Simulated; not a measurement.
**AgTlS2: a single-point run**

Wanted: a converged single-point run for AgTlS2, and a check of what comes out. The structure is shown as the input types it. The cell is built on a prototype (ordering on zincblende) and needn't be the phase found in nature.

Computed with an electronic-structure code (density functional or hybrid calculation with the settings of its input, plane waves (as first typed), unless a step's input says otherwise).

4 further runs of the same task are left out: 1 for a known fault of the program, 3 that didn't finish.

## (1) The system as given

The structure is trigonal, space group R3m (No. 160). The conventional cell has a = 4.198 Å, b = 4.198 Å, c = 20.342 Å, α = 90.00°, β = 90.00°, γ = 120.00°. Around Ag (site symmetry 3m) lie 4 S at 2.49 to 2.63 Å. Tl (site symmetry 3m) is surrounded by 4 S at 2.49 to 2.66 Å. S (site symmetry 3m) is surrounded by 1 Tl at 2.49 Å and 3 Ag at 2.49 Å. S (site symmetry 3m) has 1 Ag at 2.63 Å and 3 Tl at 2.66 Å as nearest neighbours.

As a file:

```xyz
4
Lattice="2.0989 1.2118 6.7806 -2.0989 1.2118 6.7806 0.0000 -2.4236 6.7806" Properties=species:S:1:pos:R:3 pbc="T T T"
Ag    2.0989    1.2118    6.9502
Tl    0.0000    0.0000   10.0145
S     0.0000    0.0000    7.5285
S     0.0000    0.0000   17.8858
```

## (2) Input and run

The input, input.yaml:

```yaml
crystal:
  lattice:
    - [2.098895134, 1.2117976706, 6.7806300136]
    - [-2.098895134, 1.2117976706, 6.7806300136]
    - [0.0, -2.4235953412, 6.7806300136]
  atoms:
    - { symbol: Ag, position: [1.0083351356, 0.0083351356, 0.0083351356] }
    - { symbol: Tl, position: [0.4923072125, 0.4923072125, 0.4923072125] }
    - { symbol: S, position: [0.3700971958, 0.3700971958, 0.3700971958] }
    - { symbol: S, position: [0.8792604561, 0.8792604561, 0.8792604561] }
kpoints:
  mp_grid: { grid: [6, 6, 6] }
hamiltonian:
  xc: r2scan
scf:
  occupations: { method: fermi_dirac, width: 0.02 }
  n_extra_bands: 5
  max_iter: 81
output:
  forces: true
  stress: true
  eigenvalues: true
basis:
  ecutwfc: 160
```

Started as:

```sh
> dft run input.yaml --threads 4 --pin off --max-ram 3686MiB --backend cpu --events-out ev --progress --plain --runs-dir out
```

What happens when this is run?

This run ends as converged, with warnings (cutoff below recommended). Its log warns: «basis.ecutwfc = 160 eV is below the records' recommended 500 eV ...»

Look at the input: basis.ecutwfc is 160. The basis cutoff is far too low: the plane waves can't represent the orbitals near the cores. The potentials' recommended cutoff is 500 eV.

To check: delete basis.ecutwfc (the default then holds).

Of two timed runs behind this (inputs of 4 atoms), the shorter took 3.4 s of wall time and the longer 12 s, on 4 threads (processor not recorded). For example: r2SCAN single point, 12 s. The program was a development build.
